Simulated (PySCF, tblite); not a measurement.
# C2H2AlF3: diradical character, part 2 of 4

tblite 0.8.0 and PySCF 2.14.0. Atoms count from 0.

## 9. Diradical character: TPSS/def2-SVP, geometry of multiplicity 3

What the job is given:

```
{"job": {"kind": "bs", "xc": "TPSS", "basis": "def2-SVP", "rks": true, "grid": 2}, "charge": 0, "high_spin_multiplicity": 3}
C      0.020971     0.002203     0.040635
C     -1.407878     0.350519     0.048609
F     -2.174434    -0.727381     0.255742
F     -1.779245     0.889578    -1.119557
F     -1.701647     1.236145     1.009042
Al     1.871596    -0.457077    -0.026466
H      2.910222     0.536165     0.635547
H      2.278629    -1.811228    -0.737182
```

Method: TPSS/def2-SVP high-spin, broken-symmetry and restricted single points, gas phase.

Log:

```text
high-spin state, multiplicity 3
final grid: 79864 points
cycle   1  E = -618.9321618177  dE = -2.853e-02  |g| = 1.624e-01  |ddm| = 5.565e-01
cycle   2  E = -618.9163744833  dE =  1.579e-02  |g| = 2.646e-01  |ddm| = 3.174e-01
cycle   3  E = -618.9420874836  dE = -2.571e-02  |g| = 2.227e-02  |ddm| = 1.962e-01
cycle   4  E = -618.9422629321  dE = -1.754e-04  |g| = 4.401e-03  |ddm| = 2.087e-02
cycle   5  E = -618.9422727151  dE = -9.783e-06  |g| = 1.693e-03  |ddm| = 7.490e-03
cycle   6  E = -618.9422747716  dE = -2.057e-06  |g| = 5.199e-04  |ddm| = 2.988e-03
cycle   7  E = -618.9422749379  dE = -1.663e-07  |g| = 2.419e-04  |ddm| = 1.030e-03
cycle   8  E = -618.9422749691  dE = -3.123e-08  |g| = 8.342e-05  |ddm| = 3.376e-04
cycle   9  E = -618.9422749713  dE = -2.224e-09  |g| = 3.762e-05  |ddm| = 9.704e-05
converged SCF energy = -618.9422749713

broken-symmetry state, M_S = 0, start: spins of the second site flipped
final grid: 79864 points
cycle   1  E = -618.9248816140  dE = -3.312e-03  |g| = 1.051e-02  |ddm| = 9.136e-02
cycle   2  E = -618.9248809492  dE =  6.648e-07  |g| = 1.205e-02  |ddm| = 2.662e-02
cycle   3  E = -618.9249603953  dE = -7.945e-05  |g| = 2.457e-03  |ddm| = 1.506e-02
cycle   4  E = -618.9249658769  dE = -5.482e-06  |g| = 1.913e-03  |ddm| = 5.313e-03
cycle   5  E = -618.9249698719  dE = -3.995e-06  |g| = 8.612e-04  |ddm| = 3.681e-03
cycle   6  E = -618.9249729699  dE = -3.098e-06  |g| = 7.732e-04  |ddm| = 3.291e-03
cycle   7  E = -618.9249749550  dE = -1.985e-06  |g| = 7.790e-04  |ddm| = 2.121e-03
cycle   8  E = -618.9249676219  dE =  7.333e-06  |g| = 7.582e-04  |ddm| = 7.986e-03
cycle   9  E = -618.9249399371  dE =  2.768e-05  |g| = 6.862e-04  |ddm| = 3.504e-02
cycle  10  E = -618.9249101768  dE =  2.976e-05  |g| = 8.748e-04  |ddm| = 5.832e-02
cycle  11  E = -618.9249115753  dE = -1.399e-06  |g| = 9.144e-04  |ddm| = 4.336e-03
cycle  12  E = -618.9249108144  dE =  7.609e-07  |g| = 7.561e-04  |ddm| = 2.907e-03
cycle  13  E = -618.9249026586  dE =  8.156e-06  |g| = 5.064e-04  |ddm| = 4.798e-02
cycle  14  E = -618.9249029659  dE = -3.072e-07  |g| = 2.807e-04  |ddm| = 1.132e-02
cycle  15  E = -618.9249029310  dE =  3.491e-08  |g| = 3.978e-05  |ddm| = 2.107e-03
cycle  16  E = -618.9249028051  dE =  1.259e-07  |g| = 8.825e-05  |ddm| = 5.499e-03
cycle  17  E = -618.9249028104  dE = -5.272e-09  |g| = 1.270e-05  |ddm| = 2.903e-04
converged SCF energy = -618.9249028104

<S^2> high spin = 2.0102, broken symmetry = 1.0036
E(HS) - E(BS) = -3812.75 cm-1
J_noodleman = 3812.75 cm-1
J_unprojected = 1906.37 cm-1
J_yamaguchi = 3787.81 cm-1

restricted closed-shell singlet
final grid: 79864 points
cycle   1  E = -618.8998667537  dE = -5.408e-03  |g| = 7.904e-02  |ddm| = 3.114e-01
cycle   2  E = -618.8972216000  dE =  2.645e-03  |g| = 1.492e-01  |ddm| = 1.760e-01
cycle   3  E = -618.9009789896  dE = -3.757e-03  |g| = 8.659e-03  |ddm| = 1.124e-01
cycle   4  E = -618.9009949333  dE = -1.594e-05  |g| = 3.902e-03  |ddm| = 1.442e-02
cycle   5  E = -618.9009979027  dE = -2.969e-06  |g| = 1.267e-03  |ddm| = 8.110e-03
cycle   6  E = -618.9009983463  dE = -4.436e-07  |g| = 5.081e-04  |ddm| = 3.120e-03
cycle   7  E = -618.9009983994  dE = -5.307e-08  |g| = 1.110e-04  |ddm| = 7.287e-04
cycle   8  E = -618.9009984011  dE = -1.720e-09  |g| = 5.289e-05  |ddm| = 1.472e-04
converged SCF energy = -618.9009984011
```

Wall time 30 s (1 thread of Arm Neoverse V1, shared host); peak memory 0.47 GiB.

From this job:

| quantity | value |
| --- | --- |
| J (Yamaguchi) | 3788 cm⁻¹ |
| low less high spin, projected | 21.8 kcal/mol |
| closed shell less high spin (no spin gap: the broken-symmetry state lies far lower) | 25.9 kcal/mol |

## 10. Diradical character: HSE06/def2-SVP, X2C, geometry of multiplicity 3

The job, as its differences from that of step 9:

```diff
@@ -1,2 +1,2 @@
-{"job": {"kind": "bs", "xc": "TPSS", "basis": "def2-SVP", "rks": true, "grid": 2}, "charge": 0, "high_spin_multiplicity": 3}
+{"job": {"kind": "bs", "xc": "HSE06", "basis": "def2-SVP", "rks": true, "grid": 1, "x2c": true}, "charge": 0, "high_spin_multiplicity": 3}
 C      0.020971     0.002203     0.040635
```

Level: HSE06/def2-SVP high-spin, broken-symmetry and restricted single points, scalar X2C, gas phase.

Log:

```text
high-spin state, multiplicity 3
final grid: 37560 points
cycle   1  E = -618.9691706755  dE =  6.692e-01  |g| = 6.221e-01  |ddm| = 2.120e+00
cycle   2  E = -618.7980388260  dE =  1.711e-01  |g| = 9.683e-01  |ddm| = 1.113e+00
cycle   3  E = -619.1094252306  dE = -3.114e-01  |g| = 3.815e-02  |ddm| = 6.841e-01
cycle   4  E = -619.1100924852  dE = -6.673e-04  |g| = 2.302e-02  |ddm| = 7.113e-02
cycle   5  E = -619.1103949886  dE = -3.025e-04  |g| = 4.536e-03  |ddm| = 2.875e-02
cycle   6  E = -619.1104131232  dE = -1.813e-05  |g| = 1.273e-03  |ddm| = 9.087e-03
cycle   7  E = -619.1104145827  dE = -1.460e-06  |g| = 3.553e-04  |ddm| = 2.581e-03
cycle   8  E = -619.1104146418  dE = -5.909e-08  |g| = 2.351e-04  |ddm| = 5.599e-04
cycle   9  E = -619.1104146606  dE = -1.879e-08  |g| = 5.519e-05  |ddm| = 2.107e-04
cycle  10  E = -619.1104146621  dE = -1.547e-09  |g| = 1.227e-05  |ddm| = 6.990e-05
converged SCF energy = -619.1104146621

broken-symmetry state, M_S = 0, start: spins of the second site flipped
final grid: 37560 points
cycle   1  E = -619.0941204551  dE = -3.098e-03  |g| = 1.171e-02  |ddm| = 7.788e-02
cycle   2  E = -619.0941556101  dE = -3.515e-05  |g| = 1.044e-02  |ddm| = 2.658e-02
cycle   3  E = -619.0942267202  dE = -7.111e-05  |g| = 2.658e-03  |ddm| = 1.485e-02
cycle   4  E = -619.0942334326  dE = -6.712e-06  |g| = 1.649e-03  |ddm| = 4.768e-03
cycle   5  E = -619.0942363557  dE = -2.923e-06  |g| = 6.600e-04  |ddm| = 2.451e-03
cycle   6  E = -619.0942397677  dE = -3.412e-06  |g| = 6.395e-04  |ddm| = 3.369e-03
cycle   7  E = -619.0942421776  dE = -2.410e-06  |g| = 6.386e-04  |ddm| = 2.345e-03
cycle   8  E = -619.0942397492  dE =  2.428e-06  |g| = 6.347e-04  |ddm| = 2.357e-03
cycle   9  E = -619.0942038351  dE =  3.591e-05  |g| = 6.097e-04  |ddm| = 3.829e-02
cycle  10  E = -619.0941813331  dE =  2.250e-05  |g| = 5.793e-04  |ddm| = 2.904e-02
cycle  11  E = -619.0941716460  dE =  9.687e-06  |g| = 5.410e-04  |ddm| = 1.486e-02
cycle  12  E = -619.0941468522  dE =  2.479e-05  |g| = 3.642e-04  |ddm| = 5.414e-02
cycle  13  E = -619.0941370886  dE =  9.764e-06  |g| = 1.389e-03  |ddm| = 5.509e-02
cycle  14  E = -619.0941372460  dE = -1.574e-07  |g| = 1.324e-03  |ddm| = 7.733e-04
cycle  15  E = -619.0941386459  dE = -1.400e-06  |g| = 4.865e-04  |ddm| = 3.664e-03
cycle  16  E = -619.0941388249  dE = -1.791e-07  |g| = 1.238e-04  |ddm| = 2.973e-03
cycle  17  E = -619.0941387004  dE =  1.246e-07  |g| = 9.924e-05  |ddm| = 2.616e-03
cycle  18  E = -619.0941387089  dE = -8.526e-09  |g| = 2.049e-05  |ddm| = 2.508e-04
converged SCF energy = -619.0941387089

<S^2> high spin = 2.0097, broken symmetry = 1.0035
E(HS) - E(BS) = -3572.16 cm-1
J_noodleman = 3572.16 cm-1
J_unprojected = 1786.08 cm-1
J_yamaguchi = 3550.32 cm-1

restricted closed-shell singlet
final grid: 37560 points
cycle   1  E = -619.0663395861  dE = -4.530e-03  |g| = 5.591e-02  |ddm| = 2.474e-01
cycle   2  E = -619.0656796948  dE =  6.599e-04  |g| = 8.357e-02  |ddm| = 1.059e-01
cycle   3  E = -619.0669532646  dE = -1.274e-03  |g| = 5.736e-03  |ddm| = 6.520e-02
cycle   4  E = -619.0669592872  dE = -6.023e-06  |g| = 3.459e-03  |ddm| = 7.615e-03
cycle   5  E = -619.0669618977  dE = -2.611e-06  |g| = 6.806e-04  |ddm| = 3.215e-03
cycle   6  E = -619.0669620089  dE = -1.112e-07  |g| = 2.606e-04  |ddm| = 9.094e-04
cycle   7  E = -619.0669620313  dE = -2.244e-08  |g| = 6.096e-05  |ddm| = 3.844e-04
cycle   8  E = -619.0669620342  dE = -2.858e-09  |g| = 1.820e-05  |ddm| = 1.396e-04
converged SCF energy = -619.0669620342
```

Wall time 20 s (1 thread of Arm Neoverse V1, shared host); peak memory 0.47 GiB.

In short:

| quantity | value |
| --- | --- |
| J (Yamaguchi) | 3550 cm⁻¹ |
| low less high spin, projected | 20.4 kcal/mol |
| closed shell less high spin (no spin gap: the broken-symmetry state lies far lower) | 27.3 kcal/mol |

## 11. Diradical character: TPSS/def2-SVP, X2C, geometry of multiplicity 3

The job, as its differences from that of step 10:

```diff
@@ -1,2 +1,2 @@
-{"job": {"kind": "bs", "xc": "HSE06", "basis": "def2-SVP", "rks": true, "grid": 1, "x2c": true}, "charge": 0, "high_spin_multiplicity": 3}
+{"job": {"kind": "bs", "xc": "TPSS", "basis": "def2-SVP", "rks": true, "grid": 2, "x2c": true}, "charge": 0, "high_spin_multiplicity": 3}
 C      0.020971     0.002203     0.040635
```

With the program's defaults for keys left out, this is: TPSS/def2-SVP high-spin, broken-symmetry and restricted single points, scalar X2C, gas phase.

Log:

```text
high-spin state, multiplicity 3
coarse grid: 37560 points
cycle   1  E = -619.4635350946  dE =  6.446e-01  |g| = 6.478e-01  |ddm| = 2.161e+00
cycle   2  E = -619.1249632025  dE =  3.386e-01  |g| = 1.211e+00  |ddm| = 1.316e+00
cycle   3  E = -619.6066020679  dE = -4.816e-01  |g| = 7.515e-02  |ddm| = 8.912e-01
cycle   4  E = -619.6089662878  dE = -2.364e-03  |g| = 4.317e-02  |ddm| = 1.393e-01
cycle   5  E = -619.6101492781  dE = -1.183e-03  |g| = 6.224e-03  |ddm| = 5.581e-02
cycle   6  E = -619.6101805597  dE = -3.128e-05  |g| = 2.242e-03  |ddm| = 1.288e-02
cycle   7  E = -619.6101828868  dE = -2.327e-06  |g| = 1.675e-03  |ddm| = 3.943e-03
final grid: 79864 points
cycle   8  E = -619.6101931553  dE =  2.189e-06  |g| = 3.112e-03  |ddm| = 3.620e-03
cycle   9  E = -619.6101844022  dE =  8.753e-06  |g| = 6.008e-03  |ddm| = 6.657e-03
cycle  10  E = -619.6101964415  dE = -1.204e-05  |g| = 1.749e-04  |ddm| = 4.340e-03
cycle  11  E = -619.6101964582  dE = -1.663e-08  |g| = 1.972e-05  |ddm| = 2.246e-04
cycle  12  E = -619.6101964583  dE = -1.729e-10  |g| = 1.928e-05  |ddm| = 4.860e-05
converged SCF energy = -619.6101964583

broken-symmetry state, M_S = 0, start: spins of the second site flipped
final grid: 79864 points
cycle   1  E = -619.5928244341  dE = -3.308e-03  |g| = 1.054e-02  |ddm| = 9.117e-02
cycle   2  E = -619.5928227513  dE =  1.683e-06  |g| = 1.211e-02  |ddm| = 2.679e-02
cycle   3  E = -619.5929034256  dE = -8.067e-05  |g| = 2.456e-03  |ddm| = 1.520e-02
cycle   4  E = -619.5929087600  dE = -5.334e-06  |g| = 1.923e-03  |ddm| = 5.265e-03
cycle   5  E = -619.5929126531  dE = -3.893e-06  |g| = 8.469e-04  |ddm| = 3.625e-03
cycle   6  E = -619.5929156407  dE = -2.988e-06  |g| = 7.575e-04  |ddm| = 3.243e-03
cycle   7  E = -619.5929176294  dE = -1.989e-06  |g| = 7.632e-04  |ddm| = 2.170e-03
cycle   8  E = -619.5929111126  dE =  6.517e-06  |g| = 7.449e-04  |ddm| = 7.236e-03
cycle   9  E = -619.5928856357  dE =  2.548e-05  |g| = 6.738e-04  |ddm| = 3.261e-02
cycle  10  E = -619.5928556074  dE =  3.003e-05  |g| = 8.566e-04  |ddm| = 5.965e-02
cycle  11  E = -619.5928571563  dE = -1.549e-06  |g| = 8.636e-04  |ddm| = 4.791e-03
cycle  12  E = -619.5928570030  dE =  1.533e-07  |g| = 7.640e-04  |ddm| = 8.614e-04
cycle  13  E = -619.5928490547  dE =  7.948e-06  |g| = 5.367e-04  |ddm| = 3.969e-02
cycle  14  E = -619.5928486928  dE =  3.619e-07  |g| = 4.206e-04  |ddm| = 1.516e-02
cycle  15  E = -619.5928488898  dE = -1.970e-07  |g| = 1.320e-04  |ddm| = 2.674e-03
cycle  16  E = -619.5928488394  dE =  5.039e-08  |g| = 7.110e-05  |ddm| = 1.973e-03
cycle  17  E = -619.5928488106  dE =  2.878e-08  |g| = 2.438e-05  |ddm| = 1.622e-03
cycle  18  E = -619.5928487956  dE =  1.503e-08  |g| = 1.905e-05  |ddm| = 1.841e-03
cycle  19  E = -619.5928487958  dE = -2.732e-10  |g| = 9.719e-06  |ddm| = 7.473e-04
converged SCF energy = -619.5928487958

<S^2> high spin = 2.0102, broken symmetry = 1.0036
E(HS) - E(BS) = -3807.37 cm-1
J_noodleman = 3807.37 cm-1
J_unprojected = 1903.69 cm-1
J_yamaguchi = 3782.43 cm-1

restricted closed-shell singlet
final grid: 79864 points
cycle   1  E = -619.5678510304  dE = -5.390e-03  |g| = 7.958e-02  |ddm| = 3.116e-01
cycle   2  E = -619.5651394252  dE =  2.712e-03  |g| = 1.507e-01  |ddm| = 1.776e-01
cycle   3  E = -619.5689777620  dE = -3.838e-03  |g| = 8.691e-03  |ddm| = 1.136e-01
cycle   4  E = -619.5689936868  dE = -1.592e-05  |g| = 3.957e-03  |ddm| = 1.460e-02
cycle   5  E = -619.5689967244  dE = -3.038e-06  |g| = 1.274e-03  |ddm| = 8.223e-03
cycle   6  E = -619.5689971607  dE = -4.363e-07  |g| = 5.089e-04  |ddm| = 3.150e-03
cycle   7  E = -619.5689972136  dE = -5.293e-08  |g| = 1.099e-04  |ddm| = 7.514e-04
cycle   8  E = -619.5689972154  dE = -1.752e-09  |g| = 5.131e-05  |ddm| = 1.418e-04
converged SCF energy = -619.5689972154
```

Run time: 33 s. Hardware: 1 thread of Arm Neoverse V1, shared host; peak memory 0.47 GiB.

In short:

| quantity | value |
| --- | --- |
| J (Yamaguchi) | 3782 cm⁻¹ |
| low less high spin, projected | 21.7 kcal/mol |
| closed shell less high spin (no spin gap: the broken-symmetry state lies far lower) | 25.9 kcal/mol |

## 12. Diradical character: TPSS/def2-SVP, geometry of multiplicity 3

The job, as its differences from that of step 11:

```diff
@@ -1,2 +1,2 @@
-{"job": {"kind": "bs", "xc": "TPSS", "basis": "def2-SVP", "rks": true, "grid": 2, "x2c": true}, "charge": 0, "high_spin_multiplicity": 3}
+{"job": {"kind": "bs", "xc": "TPSS", "basis": "def2-SVP", "rks": true, "grid": 2, "start": "default"}, "charge": 0, "high_spin_multiplicity": 3}
 C      0.020971     0.002203     0.040635
```

Method: TPSS/def2-SVP high-spin, broken-symmetry and restricted single points, gas phase.

Log:

```text
high-spin state, multiplicity 3
coarse grid: 37560 points
cycle   1  E = -618.7992650681  dE =  6.354e-01  |g| = 6.383e-01  |ddm| = 2.170e+00
cycle   2  E = -618.4757115647  dE =  3.236e-01  |g| = 1.187e+00  |ddm| = 1.294e+00
cycle   3  E = -618.9388497173  dE = -4.631e-01  |g| = 7.370e-02  |ddm| = 8.728e-01
cycle   4  E = -618.9411152078  dE = -2.265e-03  |g| = 4.206e-02  |ddm| = 1.354e-01
cycle   5  E = -618.9422288729  dE = -1.114e-03  |g| = 6.243e-03  |ddm| = 5.423e-02
cycle   6  E = -618.9422606581  dE = -3.179e-05  |g| = 2.130e-03  |ddm| = 1.298e-02
cycle   7  E = -618.9422629325  dE = -2.274e-06  |g| = 1.584e-03  |ddm| = 3.879e-03
final grid: 79864 points
cycle   8  E = -618.9422720415  dE =  1.935e-06  |g| = 2.939e-03  |ddm| = 3.412e-03
cycle   9  E = -618.9422643038  dE =  7.738e-06  |g| = 5.661e-03  |ddm| = 6.257e-03
cycle  10  E = -618.9422749580  dE = -1.065e-05  |g| = 1.580e-04  |ddm| = 4.079e-03
cycle  11  E = -618.9422749716  dE = -1.361e-08  |g| = 1.840e-05  |ddm| = 2.056e-04
cycle  12  E = -618.9422749718  dE = -1.670e-10  |g| = 1.710e-05  |ddm| = 4.591e-05
converged SCF energy = -618.9422749718

broken-symmetry state, M_S = 0, start: default guess
coarse grid: 37560 points
cycle   1  E = -618.7170960191  dE =  4.519e-01  |g| = 7.362e-01  |ddm| = 2.164e+00
cycle   2  E = -618.1360931814  dE =  5.810e-01  |g| = 1.502e+00  |ddm| = 1.536e+00
cycle   3  E = -618.8772903274  dE = -7.412e-01  |g| = 1.869e-01  |ddm| = 1.120e+00
cycle   4  E = -618.8885772476  dE = -1.129e-02  |g| = 1.195e-01  |ddm| = 3.196e-01
cycle   5  E = -618.8999868512  dE = -1.141e-02  |g| = 3.252e-02  |ddm| = 1.865e-01
cycle   6  E = -618.9023493041  dE = -2.362e-03  |g| = 1.886e-02  |ddm| = 1.265e-01
cycle   7  E = -618.9096082400  dE = -7.259e-03  |g| = 4.056e-02  |ddm| = 2.353e-01
cycle   8  E = -618.9013656306  dE =  8.243e-03  |g| = 1.035e-02  |ddm| = 4.469e-01
cycle   9  E = -618.9011539209  dE =  2.117e-04  |g| = 6.581e-03  |ddm| = 2.880e-02
cycle  10  E = -618.9009860221  dE =  1.679e-04  |g| = 1.895e-03  |ddm| = 4.351e-02
cycle  11  E = -618.9009840942  dE =  1.928e-06  |g| = 6.509e-04  |ddm| = 6.193e-03
final grid: 79864 points
cycle  12  E = -618.9010228740  dE = -2.431e-05  |g| = 2.510e-03  |ddm| = 1.706e-02
cycle  13  E = -618.9028365976  dE = -1.814e-03  |g| = 1.945e-02  |ddm| = 1.463e-01
cycle  14  E = -618.9010326987  dE =  1.804e-03  |g| = 4.399e-03  |ddm| = 1.415e-01
cycle  15  E = -618.9009985903  dE =  3.411e-05  |g| = 5.899e-04  |ddm| = 2.651e-02
cycle  16  E = -618.9009987051  dE = -1.147e-07  |g| = 2.843e-04  |ddm| = 5.696e-04
cycle  17  E = -618.9009984428  dE =  2.623e-07  |g| = 1.389e-04  |ddm| = 1.319e-03
cycle  18  E = -618.9009984025  dE =  4.030e-08  |g| = 5.431e-05  |ddm| = 6.923e-04
cycle  19  E = -618.9009984024  dE =  1.378e-10  |g| = 1.597e-05  |ddm| = 1.385e-04
converged SCF energy = -618.9009984024

<S^2> high spin = 2.0102, broken symmetry = 0.0000
E(HS) - E(BS) = -9059.16 cm-1
J_noodleman = 9059.16 cm-1
J_unprojected = 4529.58 cm-1
J_yamaguchi = 4506.69 cm-1

restricted closed-shell singlet
final grid: 79864 points
cycle   1  E = -618.8998648964  dE = -5.407e-03  |g| = 7.911e-02  |ddm| = 3.115e-01
cycle   2  E = -618.8972147355  dE =  2.650e-03  |g| = 1.493e-01  |ddm| = 1.762e-01
cycle   3  E = -618.9009790134  dE = -3.764e-03  |g| = 8.662e-03  |ddm| = 1.125e-01
cycle   4  E = -618.9009949748  dE = -1.596e-05  |g| = 3.904e-03  |ddm| = 1.444e-02
cycle   5  E = -618.9009979161  dE = -2.941e-06  |g| = 1.259e-03  |ddm| = 8.115e-03
cycle   6  E = -618.9009983466  dE = -4.306e-07  |g| = 5.075e-04  |ddm| = 3.139e-03
cycle   7  E = -618.9009983994  dE = -5.276e-08  |g| = 1.107e-04  |ddm| = 7.490e-04
cycle   8  E = -618.9009984012  dE = -1.755e-09  |g| = 5.169e-05  |ddm| = 1.429e-04
converged SCF energy = -618.9009984012
```

Run time: 30 s. Hardware: 1 thread of Arm Neoverse V1, shared host; peak memory 0.47 GiB.

What is wrong: the input is at fault (no spin flip in the start), so the broken-symmetry search and J are no result, though the high-spin and closed-shell energies stand.

## 13. Diradical character: CASSCF and SC-NEVPT2/def2-SVP (2,2), geometry of multiplicity 1

What the job is given:

```
{"job": {"kind": "cas", "basis": "def2-SVP", "active": "magnetic"}, "charge": 0, "high_spin_multiplicity": 3}
C      0.022674     0.003811     0.041173
C     -1.404593     0.350680     0.046591
F     -2.170550    -0.727714     0.254291
F     -1.773079     0.887703    -1.123745
F     -1.701803     1.237422     1.005072
Al     1.868017    -0.457001    -0.023050
H      2.906009     0.536265     0.639954
H      2.271538    -1.812243    -0.733917
```

Method: CASSCF and SC-NEVPT2/def2-SVP spin states, gas phase.

Log:

```text
start orbitals: natural orbitals of the high-spin HF determinant (converged)
active space: 2 electrons in 2 orbitals, 26 closed; orbitals optimised for multiplicities 3 1
macro   0  E = -616.6476803956  dE =  0.000e+00  |g| = 5.428e-02
macro   1  E = -616.6484503705  dE = -7.700e-04  |g| = 2.718e-02
macro   2  E = -616.6486488103  dE = -1.984e-04  |g| = 7.900e-03
macro   3  E = -616.6486540819  dE = -5.272e-06  |g| = 3.205e-03
macro   4  E = -616.6486548849  dE = -8.030e-07  |g| = 8.313e-04
macro   5  E = -616.6486549488  dE = -6.393e-08  |g| = 2.189e-04
CASSCF converged, mean energy = -616.6486549488
2S+1 = 3  root 0  E(CAS) = -616.67140666  E(NEVPT2) = -617.49204467  occupations 1.000 1.000
2S+1 = 1  root 0  E(CAS) = -616.62590324  E(NEVPT2) = -617.44884163  occupations 1.515 0.485
2S+1 = 1  root 1  E(CAS) = -616.62255037  E(NEVPT2) = -617.44447810  occupations 1.002 0.998
2S+1 = 1  root 2  E(CAS) = -616.56890773  E(NEVPT2) = -617.39794582  occupations 1.515 0.485
D(spin-spin) = 0.6929 cm-1, E/D = 0.012
D(spin-orbit) = 0.0281 cm-1, D(total) = 0.7210 cm-1, E/D = 0.011
```

Run time: 3.1 s. Hardware: 1 thread of Arm Neoverse V1, shared host; peak memory 0.47 GiB.

From this job:

| quantity | value |
| --- | --- |
| J (CASSCF) | 4993 cm⁻¹ |
| J (NEVPT2) | 4741 cm⁻¹ |
| low less high spin (NEVPT2) | 27.1 kcal/mol |
| diradical index y0 | 0.48 |
| zero-field D | 0.721 cm⁻¹ |

## 14. Diradical character: CASSCF and SC-NEVPT2/def2-SVP (4,4), geometry of multiplicity 1

The job, as its differences from that of step 13:

```diff
@@ -1,2 +1,2 @@
-{"job": {"kind": "cas", "basis": "def2-SVP", "active": "magnetic"}, "charge": 0, "high_spin_multiplicity": 3}
+{"job": {"kind": "cas", "basis": "def2-SVP", "active": "natural", "max": 4, "thr": 0.006, "orbitals": "high"}, "charge": 0, "high_spin_multiplicity": 3}
 C      0.022674     0.003811     0.041173
```

Method: CASSCF and SC-NEVPT2/def2-SVP spin states, gas phase.

Log:

```text
start orbitals: natural orbitals of the high-spin HF determinant (converged)
active space: 4 electrons in 4 orbitals, 25 closed; orbitals optimised for multiplicities 3
macro   0  E = -616.6857883939  dE =  0.000e+00  |g| = 1.830e-02
macro   1  E = -616.6859858453  dE = -1.975e-04  |g| = 6.437e-03
macro   2  E = -616.6860401296  dE = -5.428e-05  |g| = 3.043e-03
macro   3  E = -616.6860466922  dE = -6.563e-06  |g| = 1.471e-03
macro   4  E = -616.6860530698  dE = -6.378e-06  |g| = 1.404e-03
macro   5  E = -616.6860608950  dE = -7.825e-06  |g| = 2.968e-03
macro   6  E = -616.6860757374  dE = -1.484e-05  |g| = 4.701e-03
macro   7  E = -616.6860863268  dE = -1.059e-05  |g| = 4.038e-03
macro   8  E = -616.6860931573  dE = -6.830e-06  |g| = 1.493e-03
macro   9  E = -616.6860943984  dE = -1.241e-06  |g| = 5.399e-04
macro  10  E = -616.6860945182  dE = -1.198e-07  |g| = 3.366e-04
macro  11  E = -616.6860945826  dE = -6.443e-08  |g| = 1.672e-04
CASSCF converged, mean energy = -616.6860945826
2S+1 = 3  root 0  E(CAS) = -616.68609458  E(NEVPT2) = -617.48961257  occupations 1.984 1.000 1.000 0.016
2S+1 = 3  root 1  E(CAS) = -616.30791090  E(NEVPT2) = -617.19411233  occupations 1.817 1.089 1.000 0.093
2S+1 = 1  root 0  E(CAS) = -616.62749430  E(NEVPT2) = -617.44439087  occupations 1.992 1.661 0.343 0.003
2S+1 = 1  root 1  E(CAS) = -616.62286836  E(NEVPT2) = -617.43977668  occupations 1.997 1.002 0.998 0.003
2S+1 = 1  root 2  E(CAS) = -616.58685524  E(NEVPT2) = -617.40038846  occupations 1.963 1.673 0.356 0.008
D(spin-spin) = 0.8720 cm-1, E/D = 0.009
D(spin-orbit) = 0.0342 cm-1, D(total) = 0.9062 cm-1, E/D = 0.009
```

It took 2.2 s on 1 thread of Arm Neoverse V1, shared host; peak memory 0.47 GiB.

J and the spin gap of this run are not to be taken as properties: the orbitals were optimised for multiplicity 3 alone, so the other state lies too high.

[end of part 2 of 4]
